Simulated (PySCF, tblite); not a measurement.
# C₃H₉AsSi₂: changes of charge, part 3 of 3

tblite 0.8.0 and PySCF 2.14.0. Atoms count from 0.

### 17 Optimising the geometry at B3LYP-D3(BJ)/def2-SVP

This step treats C₃H₉AsSi₂− (doublet), labelled `CC#C[SiH2].[SiH3][AsH-]` (the label fixes atoms and charge, not where charge and spin sit).

What the job is given:

```
{"job": {"xc": "B3LYP", "basis": "def2-SVP", "d3": "d3bj", "grid": 1, "kind": "geom"}, "charge": -1, "multiplicity": 2}
C      2.728360    -1.405041    -0.420127
C      1.765164    -0.314236    -0.435150
C      0.957844     0.600284    -0.454082
Si    -0.321134     1.901132    -0.402569
As    -1.580383     1.521706     1.589110
Si    -2.115130    -0.719018     0.962407
H      3.042310    -1.670742    -1.443028
H      2.297233    -2.306390     0.046047
H      3.631007    -1.128786     0.149384
H      0.310627     3.249868    -0.343309
H     -1.172036     1.818659    -1.623959
H     -2.870996     2.082207     0.983805
H     -3.360835    -1.119803     1.679896
H     -0.997269    -1.600544     1.401517
H     -2.324613    -0.889884    -0.505298
```

The log of the run:

```text
step   0  E = -2934.07381836  max force = 0.048851
step   1  E = -2934.08584434  max force = 0.026547
step   2  E = -2934.10134215  max force = 0.016360
step   3  E = -2934.10573177  max force = 0.018130
step   4  E = -2934.10730585  max force = 0.012500
step   5  E = -2934.10965483  max force = 0.011637
step   6  E = -2934.11049740  max force = 0.010012
step   7  E = -2934.10965674  max force = 0.011673
step   8  E = -2934.11138603  max force = 0.004660
step   9  E = -2934.11189538  max force = 0.002924
step  10  E = -2934.11203235  max force = 0.004825
step  11  E = -2934.11212000  max force = 0.007349
step  12  E = -2934.11208119  max force = 0.005583
step  13  E = -2934.11230336  max force = 0.009078
step  14  E = -2934.11245077  max force = 0.004094
step  15  E = -2934.11254398  max force = 0.004351
step  16  E = -2934.11263115  max force = 0.001770
step  17  E = -2934.11268742  max force = 0.005725
step  18  E = -2934.11277655  max force = 0.003193
step  19  E = -2934.11283218  max force = 0.001438
step  20  E = -2934.11287169  max force = 0.002553
step  21  E = -2934.11290218  max force = 0.001926
step  22  E = -2934.11293209  max force = 0.000948
step  23  E = -2934.11295386  max force = 0.001085
step  24  E = -2934.11296007  max force = 0.000660
step  25  E = -2934.11296394  max force = 0.000915
step  26  E = -2934.11296584  max force = 0.001209
step  27  E = -2934.11298382  max force = 0.001046
step  28  E = -2934.11301032  max force = 0.000790
optimisation timeout
```

Run time: 17 min. Hardware: 1 thread of Arm Neoverse N1, shared host.

The steps of the relaxation: (the energy doesn't fall at every step)

| step | energy from step 0 (eV) | largest force component (eV/Å) |
| --- | --- | --- |
| 0 | 0.0000 | 2.5120 |
| 1 | -0.3272 | 1.3651 |
| 2 | -0.7490 | 0.8413 |
| 3 | -0.8684 | 0.9323 |
| 4 | -0.9112 | 0.6428 |
| 5 | -0.9752 | 0.5984 |
| 6 | -0.9981 | 0.5148 |
| 7 | -0.9752 | 0.6003 |
| 8 | -1.0223 | 0.2396 |
| 9 | -1.0361 | 0.1504 |
| 10 | -1.0399 | 0.2481 |
| 11 | -1.0422 | 0.3779 |
| 12 | -1.0412 | 0.2871 |
| 13 | -1.0472 | 0.4668 |
| 14 | -1.0512 | 0.2105 |
| 15 | -1.0538 | 0.2237 |
| 16 | -1.0561 | 0.0910 |
| 17 | -1.0577 | 0.2944 |
| 18 | -1.0601 | 0.1642 |
| 19 | -1.0616 | 0.0739 |
| 20 | -1.0627 | 0.1313 |
| 21 | -1.0635 | 0.0990 |
| 22 | -1.0643 | 0.0487 |
| 23 | -1.0649 | 0.0558 |
| 24 | -1.0651 | 0.0339 |
| 25 | -1.0652 | 0.0471 |
| 26 | -1.0653 | 0.0622 |
| 27 | -1.0657 | 0.0538 |
| 28 | -1.0665 | 0.0406 |

Distances of close pairs at the start and the end, largest changes first:

| bond | before (Å) | after (Å) | change (Å) |
| --- | --- | --- | --- |
| Si3–As4 | 2.387 | 3.024 | +0.637 |
| C2–Si3 | 1.825 | 1.880 | +0.055 |
| As4–Si5 | 2.387 | 2.338 | -0.049 |
| Si3–H9 | 1.491 | 1.514 | +0.024 |
| Si3–H10 | 1.491 | 1.513 | +0.022 |
| Si5–H12 | 1.492 | 1.513 | +0.020 |
| Si5–H13 | 1.490 | 1.503 | +0.014 |
| Si5–H14 | 1.492 | 1.504 | +0.012 |

Final coordinates:

```
C     3.3129   -0.6790   -1.8392
C     2.1750    0.0408   -1.2782
C     1.2138    0.6436   -0.8099
Si   -0.2700    1.3378    0.1134
As   -2.3703    1.3250    2.2893
Si   -2.5624   -0.9911    2.0320
H     3.3142   -0.6597   -2.9452
H     3.3240   -1.7435   -1.5362
H     4.2741   -0.2428   -1.5107
H     0.1784    2.7529    0.4130
H    -1.2820    1.5096   -0.9986
H    -3.4954    1.5540    1.2599
H    -3.8384   -1.5888    2.5820
H    -1.4686   -1.6837    2.7963
H    -2.4854   -1.5242    0.6278
```

The optimisation stopped before it met its thresholds, so this geometry is not quite a stationary point, and what follows inherits that.

| at the end point | value |
| --- | --- |
| point group (found at 0.08 Å tolerance) | C1 |
| rotational constants (GHz, main isotopes) | 2.779, 0.445, 0.393 |
| ⟨S²⟩ | 0.756 |

### 18 Changes of charge: B3LYP-D3(BJ)/ma-def2-SVP

This step combines the energies above: geometries from B3LYP-D3(BJ)/def2-SVP, zero-point and thermal terms from GFN2-xTB.

The job, as its differences from that of step 17:

```diff
@@ -1,2 +1,2 @@
-{"job": {"xc": "B3LYP", "basis": "def2-SVP", "d3": "d3bj", "grid": 1, "kind": "geom"}, "charge": -1, "multiplicity": 2}
+{"job": {"kind": "rx", "dirs": [1, -1], "geom": {"xc": "B3LYP", "basis": "def2-SVP", "d3": "d3bj", "grid": 1}, "level": {"xc": "B3LYP", "basis": "ma-def2-SVP", "d3": "d3bj", "solvents": ["acetonitrile"]}}, "charge": 0, "multiplicity": 1}
 C      2.728360    -1.405041    -0.420127
```

Output (the driver's rows laid out field by field):

```text
ionisation and electron attachment, B3LYP-D3(BJ)/ma-def2-SVP // B3LYP-D3(BJ)/def2-SVP

row 1
  change                  oxidation
  charge                  1
  multiplicity            2
  vertical_ev             8.7888
  vertical_s2             0.755
  formula                 C3H9AsSi2
  smiles                  CC#C[SiH2][AsH+][SiH3]
  kept                    yes
  pieces                  1
  point_group             C1
  adiabatic_electronic_ev 8.1045
  adiabatic_ev            8.0699
  free_energy_ev          8.0183
  s2                      0.755
  bonds_moved             3 4 2.387 2.423; 2 3 1.825 1.798; 4 5 2.387 2.41; 4 11 1.532 1.516
  spin_on                 4 As 0.787; 1 C 0.15
  charge_moved            4 As 0.331; 3 Si 0.112; 1 C 0.109; 5 Si 0.086
  vertical_back_ev        7.2905
  relaxation_parent_ev    0.814
  relaxation_ion_ev       0.6843
  reorganisation_ev       1.4983
  solution                solvent acetonitrile, absolute_potential_v 6.0883, solvation_parent_kj -10.5, solvation_ion_kj -196.72

row 2
  change                  reduction
  charge                  -1
  multiplicity            2
  vertical_ev             -0.7042
  vertical_s2             0.752
```

It took 46 min on 1 thread of Arm Neoverse N1, shared host; peak memory 0.8 GiB.

Warnings kept with the result: time limit met before all pieces were done.

Energy taken up on oxidation, or given off on reduction (eV; adiabatic with zero-point energy):

| change | product | vertical | adiabatic | free energy | reorganisation | ⟨S²⟩ |
| --- | --- | --- | --- | --- | --- | --- |
| oxidation (multiplicity 2) | CC#C[SiH2][AsH+][SiH3] | 8.79 | 8.07 | 8.02 | 1.50 | 0.76 |
| reduction (multiplicity 2) | – | -0.70 | – | – | – | – |

On oxidation to multiplicity 2 charge changes most on As4 (+0.33 e), Si3 (+0.11 e), C1 (+0.11 e); the spin sits on As4 (0.79), C1 (0.15); the bond Si3–As4 goes from 2.387 to 2.423 Å; the absolute potential is 6.09 V in acetonitrile.

### 19 Summary of results

The summary covers parts 1 to 3.

| quantity | value |
| --- | --- |
| strongest single infrared mode (GFN2-xTB) | 788 cm⁻¹, 684 km/mol |
| zero-point energy (GFN2-xTB) | 58.6 kcal/mol |
| point group | C1 |
| rotational constants (main isotopes) | 2.02, 0.80, 0.65 GHz |
| surface potential, least and greatest | -0.67 V and 1.00 V |
| ionisation energy (B3LYP-D3(BJ)/ma-def2-SVP) | vertical 8.79 eV, adiabatic 8.07 eV |
| electron affinity (B3LYP-D3(BJ)/ma-def2-SVP) | vertical -0.70 eV (unbound: the value hangs on the basis) |

**Reading.** All 39 modes are real, so the xTB geometry is a minimum. The strongest single mode, at 788 cm⁻¹, is spread over several atoms, H13, H12, H14, H10 among them. GFN2-xTB is a fitted tight-binding method: band positions and strengths are rough. Its intensities can rank the bands wrongly. Over 10 steps the energy fell by 0.131 eV; of the close pairs, As4–Si5 changed most, 2.315 to 2.387 Å (B3LYP/def2-SVP). Steps that list no spin-orbit terms leave them out, which matters at and beside the heavy atoms. By nearest atom (B3LYP/ma-def2-SVP), the HOMO sits on As4 51 %; C1 9 % and the LUMO on As4 18 %; C1, C2 about 13 % each. The time limit came before all pieces were done. At B3LYP-D3(BJ)/ma-def2-SVP, relaxation with the zero-point term after oxidation moves the energy taken up from 8.79 eV (vertical) to 8.07 eV (adiabatic, with zero-point energy).
